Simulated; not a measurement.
# TaVH4: a trial structure relaxed, part 2 of 4

Aim: relax TaVH4 from this start, zircon type (I4_1/amd, No. 141), and see where it ends.

DFT PBE, scalar-relativistic, plane waves, PAW. The steps go on from the part before.

### 3 A loose first relaxation

The input, input.yaml:

```yaml
crystal:
  lattice:
    - [-2.9241373663, 2.9241373663, 2.6480115995]
    - [2.9241373663, -2.9241373663, 2.6480115995]
    - [2.9241373663, 2.9241373663, -2.6480115995]
  atoms:
    - { symbol: Ta, position: [0.75, 0.25, 0.5] }
    - { symbol: Ta, position: [0.0, 0.0, 0.0] }
    - { symbol: V, position: [0.25, 0.75, 0.5] }
    - { symbol: V, position: [0.5, 0.5, 0.0] }
    - { symbol: H, position: [0.1368, 0.3211, 0.8157] }
    - { symbol: H, position: [0.0711, 0.7554, 0.6843] }
    - { symbol: H, position: [0.5054, 0.3211, 0.1843] }
    - { symbol: H, position: [0.0711, 0.3868, 0.3157] }
    - { symbol: H, position: [0.6132, 0.9289, 0.6843] }
    - { symbol: H, position: [0.6789, 0.8632, 0.1843] }
    - { symbol: H, position: [0.2446, 0.9289, 0.3157] }
    - { symbol: H, position: [0.6789, 0.4946, 0.8157] }
basis:
  ecutwfc: 420
kpoints:
  mp_grid: { grid: [4, 4, 4] }
hamiltonian:
  xc: pbe
scf:
  occupations: { method: gaussian, width: 0.1 }
  lower_state_search: "off"
output:
  forces: true
  stress: true
  eigenvalues: true
relax:
  adjacent_minimum: "off"
  f_tol: 0.04
  max_steps: 70
  cell: { stress_tol: 0.4 }
```

Launch:

```console
dft run input.yaml --threads 1 --pin off --max-ram 2560MiB --backend cpu --events-out ev --progress --plain --runs-dir out
```

The program printed:

```text
Warning: RAYON_NUM_THREADS=1 ignored (pool sized by the plan → 1); use --threads N
Engine: dft, aarch64-unknown-linux-gnu
Pseudopotentials: kind: paw
Pseudopotential: Ta, paw, valence charge 13, recommended cutoff 420 eV (normal), Ta.paw
Pseudopotential: V, paw, valence charge 13, recommended cutoff 420 eV (normal), V.paw
Pseudopotential: H, paw, valence charge 1, recommended cutoff 420 eV (normal), H.paw
Functional definition: PBE
  parameter kappa = 0.804
  parameter beta = 0.06672455060314922
  exchange = pbe_x(kappa = kappa, mu = beta*pi^2/3)
  correlation = pbe_c(beta = beta)
Crystal: 12 atoms, lattice volume = 90.568 Å³
Basis set: ecut = 420 eV, 1761 PW (Γ), exchange–correlation on 72×72×72 points (8 copies of the dense FFT grid, shifted against one another)
Bands: 42, of which v1, the nominal top of the filled ones, is band 30 counted from 1 (29 counted from 0)
Symmetry: 16 space group operations
Space group: I41/amd (ITA 141), of the structure as read, at distance tolerance 4.5e-5 Å
k-points: 13 of 64
Non-local potential: Ta, projectors of the file, l = 0: 3, l = 1: 2, l = 2: 2, l = 3: 1
Non-local potential: V, projectors of the file, l = 0: 3, l = 1: 2, l = 2: 3, l = 3: 1
Non-local potential: H, projectors of the file, l = 0: 2, l = 1: 1
PAW form: soft (Blöchl's): semilocal exchange-correlation on the pseudo side does not see the compensation charge
PAW one-centre angular grid: Ta, 590 points (default); XC on 64 Gauss nodes
PAW one-centre angular grid: V, 590 points (default); XC on 64 Gauss nodes
PAW one-centre angular grid: H, 110 points (default); XC on 64 Gauss nodes
Initial density: superposition of atomic densities (neutral atoms: chi_scale 0, normalization atom), corrected by the library's trained network
Initial wavefunctions: pseudopotential atomic-orbital guess
Functional: x = pbe(κ = 0.804, μ = 0.2195149727645171), c = pbe(β = 0.06672455060314922)
SCF iter   1: F=—  HF=-25809.574907 eV  |F-HF|=—  |Δ(HF+E_count)|=         —  Δρ=2.74e-2  dr2=1.50e0  ethr=1.77e-3  ⟨swp⟩=5.8  Hψ=2317  notcnv=0
preconditioner: auto → Kerker (q_TF=auto, 2.547 Å⁻¹)  [metal: Δε(μ)=0.044 eV  Ē_g=6.664 eV  σ=0.100 eV  W_gap=0.23  n_scr=18 (ndim 8)  ℏωp=20.6 eV  f_vac=0.000  D(μ)=4.96/eV (n_scr^D=46)]
SCF iter   2: F=—  HF=-25809.468729 eV  |F-HF|=—  |Δ(HF+E_count)|=   1.06e-1  Δρ=1.44e-2  dr2=4.65e-1  ethr=1.77e-3  ⟨swp⟩=1.0  Hψ=650  notcnv=0
SCF iter   3: F=—  HF=-25809.420778 eV  |F-HF|=—  |Δ(HF+E_count)|=   4.80e-2  Δρ=2.13e-3  dr2=2.83e-3  ethr=7.76e-4  ⟨swp⟩=1.9  Hψ=580  notcnv=0
SCF iter   4: F=—  HF=-25809.420569 eV  |F-HF|=—  |Δ(HF+E_count)|=   2.09e-4  Δρ=8.29e-4  dr2=4.89e-4  ethr=4.71e-6  ⟨swp⟩=2.0  Hψ=672  notcnv=0
SCF iter   5: F=—  HF=-25809.420530 eV  |F-HF|=—  |Δ(HF+E_count)|=   3.87e-5  Δρ=1.73e-4  dr2=2.71e-5  ethr=8.14e-7  ⟨swp⟩=2.0  Hψ=566  notcnv=0
SCF iter   6: F=—  HF=-25809.420521 eV  |F-HF|=—  |Δ(HF+E_count)|=   8.73e-6  Δρ=5.52e-5  dr2=3.27e-6  ethr=4.52e-8  ⟨swp⟩=2.5  Hψ=714  notcnv=0  defer=30
SCF iter   7: F=—  HF=-25809.420521 eV  |F-HF|=—  |Δ(HF+E_count)|=   7.96e-8  Δρ=1.16e-5  dr2=1.66e-7  ethr=5.45e-9  ⟨swp⟩=2.1  Hψ=579  notcnv=0  defer=30
SCF iter   8: F=-25809.420521 eV  HF=-25809.420521 eV  |F-HF|=1.17e-9  |Δ(HF+E_count)|=   4.79e-9  Δρ=3.54e-6  dr2=8.55e-9  ethr=1.67e-10  ⟨swp⟩=9.7  Hψ=2009  notcnv=0
SCF 1 converged in 8 iterations: F = -25809.420521 eV  dr2 = 8.55e-9
relax step   1: F+E_penalty+E_count = -25809.42052112 eV  Δ(F+E_penalty+E_count) = +0.000e0 eV  max|allowed force component| = 3.246e0 eV/Å  Δτ_max = 0.0000 Å  P = +29.505 GPa  Ω = 90.568 Å³  (8 SCF iters, dr2 threshold 1.00e-7 eV, accepted)
Crystal: 12 atoms, lattice volume = 94.981 Å³
Basis set: ecut = 420 eV, 1889 PW (Γ), exchange–correlation on 72×72×72 points (8 copies of the dense FFT grid, shifted against one another)
Initial density: handed on by an earlier stage of this run
Initial wavefunctions: those handed on with the density
SCF iter   1: F=—  HF=-25813.573753 eV  |F-HF|=—  |Δ(HF+E_count)|=         —  Δρ=6.65e-2  dr2=9.13e0  ethr=3.10e-3  ⟨swp⟩=7.2  Hψ=2219  notcnv=0
preconditioner: auto → Kerker (q_TF=auto, 2.527 Å⁻¹)  [metal: Δε(μ)=0.024 eV  Ē_g=6.455 eV  σ=0.100 eV  W_gap=0.13  n_scr=18 (ndim 8)  ℏωp=20.2 eV  f_vac=0.000  D(μ)=3.29/eV (n_scr^D=18)]
SCF iter   2: F=—  HF=-25813.086337 eV  |F-HF|=—  |Δ(HF+E_count)|=   4.87e-1  Δρ=3.54e-2  dr2=2.71e0  ethr=3.10e-3  ⟨swp⟩=2.0  Hψ=759  notcnv=0  defer=26
preconditioner: auto → Resta (q_TF=auto, 2.527 Å⁻¹)  ε∞=10.9  [insulator: Δε(μ)=0.108 eV  Ē_g=6.408 eV  σ=0.100 eV  W_gap=0.54  n_scr=18 (ndim 8)  ℏωp=20.2 eV  f_vac=0.000  D(μ)=4.92/eV (n_scr^D=46)  ε∞_Penn≈10.9]
SCF iter   3: F=—  HF=-25812.877134 eV  |F-HF|=—  |Δ(HF+E_count)|=   2.09e-1  Δρ=6.00e-3  dr2=2.19e-2  ethr=3.10e-3  ⟨swp⟩=2.0  Hψ=631  notcnv=0  defer=26
SCF iter   4: F=—  HF=-25812.878878 eV  |F-HF|=—  |Δ(HF+E_count)|=   1.74e-3  Δρ=2.30e-3  dr2=5.36e-3  ethr=3.65e-5  ⟨swp⟩=2.1  Hψ=713  notcnv=0  defer=35
SCF iter   5: F=—  HF=-25812.878466 eV  |F-HF|=—  |Δ(HF+E_count)|=   4.12e-4  Δρ=4.96e-4  dr2=2.88e-4  ethr=8.94e-6  ⟨swp⟩=1.2  Hψ=514  notcnv=0  defer=35
SCF iter   6: F=—  HF=-25812.878473 eV  |F-HF|=—  |Δ(HF+E_count)|=   7.24e-6  Δρ=2.05e-4  dr2=3.84e-5  ethr=4.81e-7  ⟨swp⟩=1.2  Hψ=532  notcnv=0  defer=35
SCF iter   7: F=-25812.878474 eV  HF=-25812.878474 eV  |F-HF|=5.64e-8  |Δ(HF+E_count)|=   7.32e-7  Δρ=2.25e-5  dr2=5.85e-7  ethr=2.00e-9  ⟨swp⟩=9.3  Hψ=2340  notcnv=0
SCF 2 converged in 7 iterations: F = -25812.878474 eV  dr2 = 5.85e-7
relax step   2: F+E_penalty+E_count = -25812.87847389 eV  Δ(F+E_penalty+E_count) = -3.458e0 eV  max|allowed force component| = 1.404e0 eV/Å  Δτ_max = 0.1095 Å  P = +12.005 GPa  Ω = 94.981 Å³  energy of the carried Pulay correction = -7.656e-3 eV  (7 SCF iters, dr2 threshold 1.20e-6 eV, accepted)
Crystal: 12 atoms, lattice volume = 98.415 Å³
Basis set: ecut = 420 eV, 1961 PW (Γ), exchange–correlation on 72×72×72 points (8 copies of the dense FFT grid, shifted against one another)
SCF iter   1: F=—  HF=-25814.385288 eV  |F-HF|=—  |Δ(HF+E_count)|=         —  Δρ=3.33e-2  dr2=1.91e0  ethr=3.10e-3  ⟨swp⟩=7.6  Hψ=2216  notcnv=0
preconditioner: auto → Kerker (q_TF=auto, 2.512 Å⁻¹)  [metal: Δε(μ)=0.032 eV  Ē_g=6.255 eV  σ=0.100 eV  W_gap=0.18  n_scr=18 (ndim 8)  ℏωp=19.8 eV  f_vac=0.000  D(μ)=8.76/eV (n_scr^D=86)]
SCF iter   2: F=—  HF=-25814.267824 eV  |F-HF|=—  |Δ(HF+E_count)|=   1.17e-1  Δρ=1.92e-2  dr2=6.47e-1  ethr=3.10e-3  ⟨swp⟩=1.0  Hψ=650  notcnv=0
SCF iter   3: F=—  HF=-25814.199593 eV  |F-HF|=—  |Δ(HF+E_count)|=   6.82e-2  Δρ=2.09e-3  dr2=2.38e-3  ethr=1.08e-3  ⟨swp⟩=1.6  Hψ=525  notcnv=0  defer=1
SCF iter   4: F=—  HF=-25814.200226 eV  |F-HF|=—  |Δ(HF+E_count)|=   6.33e-4  Δρ=5.88e-4  dr2=1.77e-4  ethr=3.97e-6  ⟨swp⟩=2.0  Hψ=697  notcnv=0  defer=1
SCF iter   5: F=—  HF=-25814.200221 eV  |F-HF|=—  |Δ(HF+E_count)|=   5.12e-6  Δρ=1.96e-4  dr2=3.50e-5  ethr=2.94e-7  ⟨swp⟩=2.1  Hψ=887  notcnv=0  defer=22
SCF iter   6: F=—  HF=-25814.200220 eV  |F-HF|=—  |Δ(HF+E_count)|=   9.59e-7  Δρ=6.81e-5  dr2=4.72e-6  ethr=5.84e-8  ⟨swp⟩=1.3  Hψ=520  notcnv=0  defer=22
SCF iter   7: F=-25814.200220 eV  HF=-25814.200220 eV  |F-HF|=3.74e-7  |Δ(HF+E_count)|=   3.08e-7  Δρ=2.66e-5  dr2=8.17e-7  ethr=2.00e-9  ⟨swp⟩=8.9  Hψ=2129  notcnv=0
SCF 3 converged in 7 iterations: F = -25814.200220 eV  dr2 = 8.17e-7
relax step   3: F+E_penalty+E_count = -25814.20021954 eV  Δ(F+E_penalty+E_count) = -1.322e0 eV  max|allowed force component| = 3.788e-1 eV/Å  Δτ_max = 0.1360 Å  P = +1.848 GPa  Ω = 98.415 Å³  energy of the carried Pulay correction = -1.337e-2 eV  (7 SCF iters, dr2 threshold 1.20e-6 eV, accepted)
[... 11 lines left out ...]
relax step   4: F+E_penalty+E_count = -25814.58911995 eV  Δ(F+E_penalty+E_count) = -3.889e-1 eV  max|allowed force component| = 2.609e-1 eV/Å  Δτ_max = 0.0870 Å  P = -1.227 GPa  Ω = 98.144 Å³  energy of the carried Pulay correction = -1.292e-2 eV  (6 SCF iters, dr2 threshold 1.20e-6 eV, accepted)
[... 12 lines left out ...]
relax step   5: F+E_penalty+E_count = -25814.71982811 eV  Δ(F+E_penalty+E_count) = -1.307e-1 eV  max|allowed force component| = 2.673e-1 eV/Å  Δτ_max = 0.0468 Å  P = -2.755 GPa  Ω = 96.642 Å³  energy of the carried Pulay correction = -1.044e-2 eV  (6 SCF iters, dr2 threshold 1.20e-6 eV, accepted)
[... 11 lines left out ...]
relax step   6: F+E_penalty+E_count = -25814.76277192 eV  Δ(F+E_penalty+E_count) = -4.294e-2 eV  max|allowed force component| = 1.112e-1 eV/Å  Δτ_max = 0.0292 Å  P = +1.357 GPa  Ω = 93.977 Å³  energy of the carried Pulay correction = -5.947e-3 eV  (6 SCF iters, dr2 threshold 1.20e-6 eV, accepted)
[... 12 lines left out ...]
relax step   7: F+E_penalty+E_count = -25814.77073067 eV  Δ(F+E_penalty+E_count) = -7.959e-3 eV  max|allowed force component| = 7.238e-3 eV/Å  Δτ_max = 0.0088 Å  P = +0.104 GPa  Ω = 94.598 Å³  energy of the carried Pulay correction = -7.006e-3 eV  (6 SCF iters, dr2 threshold 1.20e-6 eV, accepted)
[... 10 lines left out ...]
relax step   8: F+E_penalty+E_count = -25814.83433196 eV  Δ(F+E_penalty+E_count) = -6.360e-2 eV  max|allowed force component| = 8.656e-3 eV/Å  Δτ_max = 0.0000 Å  P = +0.802 GPa  Ω = 94.598 Å³  stress off target by 2.09e0 GPa  SCF on the basis re-selected at this cell (its energy is not comparable with the rows above)  (6 SCF iters)
[... 12 lines left out ...]
relax step   9: F+E_penalty+E_count = -25814.83820762 eV  Δ(F+E_penalty+E_count) = -3.876e-3 eV  max|allowed force component| = 1.743e-2 eV/Å  Δτ_max = 0.0073 Å  P = -0.225 GPa  Ω = 94.943 Å³  energy of the carried Pulay correction = -5.214e-4 eV  (6 SCF iters, dr2 threshold 1.20e-6 eV, accepted)
iter 1 solved again at ethr=3.32e-8 eV; its pass at ethr=3.10e-3 eV (dr2=1.99e-5 eV) is discarded
SCF iter   1: F=—  HF=-25814.838758 eV  |F-HF|=—  |Δ(HF+E_count)|=         —  Δρ=1.22e-4  dr2=3.66e-7  ethr=3.32e-8  ⟨swp⟩=3.1  Hψ=3559  notcnv=0
preconditioner: auto → Kerker (q_TF=auto, 2.527 Å⁻¹)  [metal: Δε(μ)=0.025 eV  Ē_g=6.400 eV  σ=0.100 eV  W_gap=0.14  n_scr=18 (ndim 8)  ℏωp=20.2 eV  f_vac=0.000  D(μ)=8.69/eV (n_scr^D=104)]
SCF iter   2: F=—  HF=-25814.838801 eV  |F-HF|=—  |Δ(HF+E_count)|=   4.39e-5  Δρ=6.23e-5  dr2=9.99e-8  ethr=6.10e-10  ⟨swp⟩=1.9  Hψ=614  notcnv=0
iter 3 did not close the SCF: its close was put off for the readings that it lacked (scf_convergence_deferred on its scf_iter line)
SCF iter   3: F=-25814.838815 eV  HF=-25814.838815 eV  |F-HF|=1.20e-9  |Δ(HF+E_count)|=   1.33e-5  Δρ=1.08e-6  dr2=6.46e-10  ethr=1.67e-10  ⟨swp⟩=2.0  Hψ=657  notcnv=0
iter 4 did not close the SCF: its close was put off for the readings that it lacked (scf_convergence_deferred on its scf_iter line)
SCF iter   4: F=-25814.838815 eV  HF=-25814.838815 eV  |F-HF|=1.46e-11  |Δ(HF+E_count)|=   1.12e-9  Δρ=3.43e-7  dr2=1.25e-10  ethr=1.08e-12  ⟨swp⟩=2.6  Hψ=851  notcnv=0
iter 5 did not close the SCF: its close was put off for the readings that it lacked (scf_convergence_deferred on its scf_iter line)
SCF iter   5: F=-25814.838815 eV  HF=-25814.838815 eV  |F-HF|=1.46e-11  |Δ(HF+E_count)|=  3.27e-11  Δρ=8.12e-8  dr2=4.42e-12  ethr=1.00e-12  ⟨swp⟩=1.0  Hψ=546  notcnv=0
SCF iter   6: F=-25814.838815 eV  HF=-25814.838815 eV  |F-HF|=0.00e0  |Δ(HF+E_count)|=  3.64e-12  Δρ=2.53e-8  dr2=5.34e-13  ethr=1.00e-12  ⟨swp⟩=1.1  Hψ=1156  notcnv=0
SCF 10 converged in 6 iterations: F = -25814.838815 eV  dr2 = 5.34e-13
relax step  10: F+E_penalty+E_count = -25814.83881468 eV  Δ(F+E_penalty+E_count) = -6.071e-4 eV  max|allowed force component| = 1.749e-2 eV/Å  Δτ_max = 0.0000 Å  P = -0.224 GPa  Ω = 94.943 Å³  stress off target by 3.58e-1 GPa  SCF on the basis re-selected at this cell (its energy is not comparable with the rows above)  (6 SCF iters)
basis re-selected at this cell: Δ(F+E_penalty+E_count) = -6.071e-4 eV, ΔP = +0.001 GPa vs the last step (what re-selecting the basis moved, of the pressure what is left beyond the Pulay correction that the steps carried, after the strain that the cell walked since its last selection, with what the two solves' SCF thresholds leave and, on support functions, any second-order correction that the steps lacked; it is no measure of the basis error at this ecutwfc). This SCF's stress stands 3.58e-1 GPa from its target on what of the cell is left free (relax.cell.stress_tol is 4.00e-1 GPa) and its largest allowed force component is 1.75e-2 eV/Å (relax.f_tol is 4.00e-2 eV/Å): within both
SCF converged after 6 iterations
Free energy (F): -25814.838815 eV
Harris-Foulkes:  -25814.838815 eV  (|F-HF|=0.00e0)
Internal energy: -25814.795368 eV  (E = F + TS)
E sigma→0 (E₀):  -25814.817092 eV
Entropy (-TS):   -0.043446 eV (-3.621 meV/atom)
Fermi energy:    13.075303 eV
--- Per-component energies (eV) ---
  E_band       = -755.020957
  E_kinetic    = 1520.619361
  E_local      = -3854.781698  (includes V_loc(G=0)·N_el)
  E_nonlocal   = -47.244962
  E_hartree    = 1545.950319
  E_xc         = -771.347513
  E_vxc        = -834.136104  (∫ρ·V_xc dr)
  E_paw        = -19025.774464  (= ΣΔE_a)
  E_vpaw       = -631.369107  (= ΣTr[D̂ρ^β])
  E_aug_tail   = -0.009132  (compensation charges beyond the density's cutoff)
  E_ewald      = -5182.207279
  E_smearing   = -0.043446  (= −TS)
  E_closure    = 0.000000  (closes the sum)
  Σ components = -25814.838815   (vs F -25814.838815, Δ=0.00e0)
--- Forces (eV/Å), atoms counted from 1 ---
  atom   1  Ta     0.00000000     0.00000000     0.00000000
  atom   2  Ta     0.00000000    -0.00000000     0.00000000
  atom   3  V     -0.00000000    -0.00000000     0.00000000
  atom   4  V     -0.00000000    -0.00000000     0.00000000
  atom   5  H     -0.00000000    -0.01749001    -0.00956122
  atom   6  H      0.01749001     0.00000000    -0.00956122
  atom   7  H     -0.00000000     0.01749001    -0.00956122
  atom   8  H     -0.01749001     0.00000000    -0.00956122
  atom   9  H      0.00000000     0.01749001     0.00956122
  atom  10  H      0.01749001    -0.00000000     0.00956122
  atom  11  H     -0.00000000    -0.01749001     0.00956122
  atom  12  H     -0.01749001     0.00000000     0.00956122
  max |Σ_I F_I| component: 1.21e-17 eV/Å
--- Stress (GPa, compression-positive) ---
       -0.358459       0.000000       0.000000
        0.000000      -0.358459       0.000000
        0.000000      -0.000000       0.044365
  P = ⅓ Tr σ = -0.2242 GPa (-2.242 kbar)
--- Band table (eV; the first three rows and the last of 13) ---
  k-point 0: bands = ["-55.5513", "-55.5205", "-51.3629", "-51.3481", "-25.2864", "-25.2588", "-25.2485", "-25.2485", "-25.1934", "-25.1934", "-22.2674", "-22.2674", "-22.1134", "-22.0294", "-22.0294", "-21.9974", "1.6905", "5.2010", "5.7640", "6.5923", "7.8719", "7.8719", "7.8738", "7.8738", "9.6778", "12.0378", "12.2276", "12.5489", "12.5489", "13.3579", "13.3579", "13.6128", "13.9959", "14.1939", "14.2091", "14.6337", "14.8842", "14.8842", "15.3603", "16.2911", "16.4540", "16.9582"]
  k-point 1: bands = ["-55.5468", "-55.5250", "-51.3608", "-51.3503", "-25.2895", "-25.2776", "-25.2404", "-25.2264", "-25.2010", "-25.1951", "-22.2653", "-22.2342", "-22.1729", "-22.0668", "-21.9866", "-21.9805", "2.3426", "5.2446", "6.0488", "6.7510", "6.7908", "7.1400", "7.5679", "7.7119", "9.8200", "11.6184", "12.0068", "12.3144", "12.6724", "13.0422", "13.2505", "13.8307", "14.0834", "14.1335", "14.3617", "14.5885", "14.7097", "15.1955", "15.2353", "16.0235", "17.0939", "17.2836"]
  k-point 2: bands = ["-55.5359", "-55.5359", "-51.3556", "-51.3556", "-25.2900", "-25.2900", "-25.2204", "-25.2204", "-25.2051", "-25.2051", "-22.2384", "-22.2384", "-22.1525", "-22.1525", "-21.9630", "-21.9630", "4.0316", "4.0316", "6.2718", "6.2718", "6.7702", "6.7702", "7.2846", "7.2846", "10.3460", "10.3460", "12.0719", "12.0719", "13.3415", "13.3415", "13.4450", "13.4450", "13.7804", "13.7804", "14.2078", "14.2078", "15.1268", "15.1268", "15.3913", "15.3913", "18.6352", "18.6352"]
  k-point 12: bands = ["-55.5359", "-55.5359", "-51.3556", "-51.3556", "-25.2729", "-25.2729", "-25.2595", "-25.2595", "-25.1845", "-25.1845", "-22.2974", "-22.2974", "-22.0574", "-22.0574", "-21.9984", "-21.9984", "3.8476", "3.8476", "5.3333", "5.3333", "7.5558", "7.5558", "8.8896", "8.8896", "11.5767", "11.5767", "12.1737", "12.1737", "12.3050", "12.3050", "12.4462", "12.4462", "13.0159", "13.0159", "13.9949", "13.9949", "15.1672", "15.1672", "15.5536", "15.5536", "17.4482", "17.4482"]
--- Relaxed structure (8 steps of the walk, 8 accepted, 2 SCFs on fresh bases) ---
  F+E_penalty+E_count = -25814.83881468 eV   max|allowed force component| = 1.749e-2 eV/Å   (the final SCF, on the basis selected at the relaxed cell)
  cell:  # Å, volume = 94.9425 Å³
    - [-2.73574405705587, 2.73574405705587, 3.1713909136420684]
    - [2.73574405705587, -2.73574405705587, 3.1713909136420684]
    - [2.73574405705587, 2.73574405705587, -3.1713909136420684]
  atoms:
    - { symbol: Ta, position: [0.75, 0.25, 0.5] }
    - { symbol: Ta, position: [-6.018009464786159e-19, -8.242670012503269e-19, -1.9774760424152214e-19] }
    - { symbol: V, position: [0.25, 0.75, 0.5] }
    - { symbol: V, position: [0.5, 0.5, -1.9774760424152067e-19] }
    - { symbol: H, position: [0.10653812724501804, 0.26684276419861624, 0.8396953630464018] }
    - { symbol: H, position: [0.016842764198616224, 0.6771474011522145, 0.6603046369535983] }
    - { symbol: H, position: [0.4271474011522145, 0.26684276419861624, 0.16030463695359826] }
    - { symbol: H, position: [0.016842764198616293, 0.35653812724501804, 0.33969536304640174] }
    - { symbol: H, position: [0.6434618727549817, 0.9831572358013835, 0.6603046369535982] }
    - { symbol: H, position: [0.7331572358013836, 0.8934618727549818, 0.16030463695359823] }
    - { symbol: H, position: [0.3228525988477855, 0.9831572358013838, 0.3396953630464018] }
    - { symbol: H, position: [0.7331572358013838, 0.5728525988477856, 0.8396953630464018] }
```

Run time: 40 s. Hardware: 1 thread of Arm Neoverse V1, shared host; peak memory 0.39 GiB.

The steps of the relaxation:

```csv
step,energy from step 1 (eV/cell),largest force component (eV/Å),pressure (GPa),volume (Å³)
1,0.0000,3.2459,29.51,90.57
2,-3.4580,1.4037,12.01,94.98
3,-4.7797,0.3788,1.85,98.42
4,-5.1686,0.2609,-1.23,98.14
5,-5.2993,0.2673,-2.75,96.64
6,-5.3423,0.1112,1.36,93.98
7,-5.3502,0.0072,0.10,94.60
8,-5.4138,0.0087,0.80,94.60
9,-5.4177,0.0174,-0.23,94.94
10,-5.4183,0.0175,-0.22,94.94
```

Step 1 is the start. Steps 8, 10 each repeat the geometry before them on a plane-wave basis chosen anew, so the energy can jump there without any move.

Lengths and angles in the start's conventional setting:

|  | before | after | change |
| --- | --- | --- | --- |
| a (Å) | 5.848 | 5.471 | -6.4 % |
| b (Å) | 5.848 | 5.471 | -6.4 % |
| c (Å) | 5.296 | 6.343 | +19.8 % |
| volume (Å³/atom) | 7.55 | 7.91 | +4.8 % |
| shortest distance (Å) | 1.435 | 1.719 | +19.8 % |
| space group (0.01 Å) | I4_1/amd | I4_1/amd | same |

The run keeps the 16 symmetry operations of the start, so it could not have lowered the symmetry.

[end of part 2 of 4]
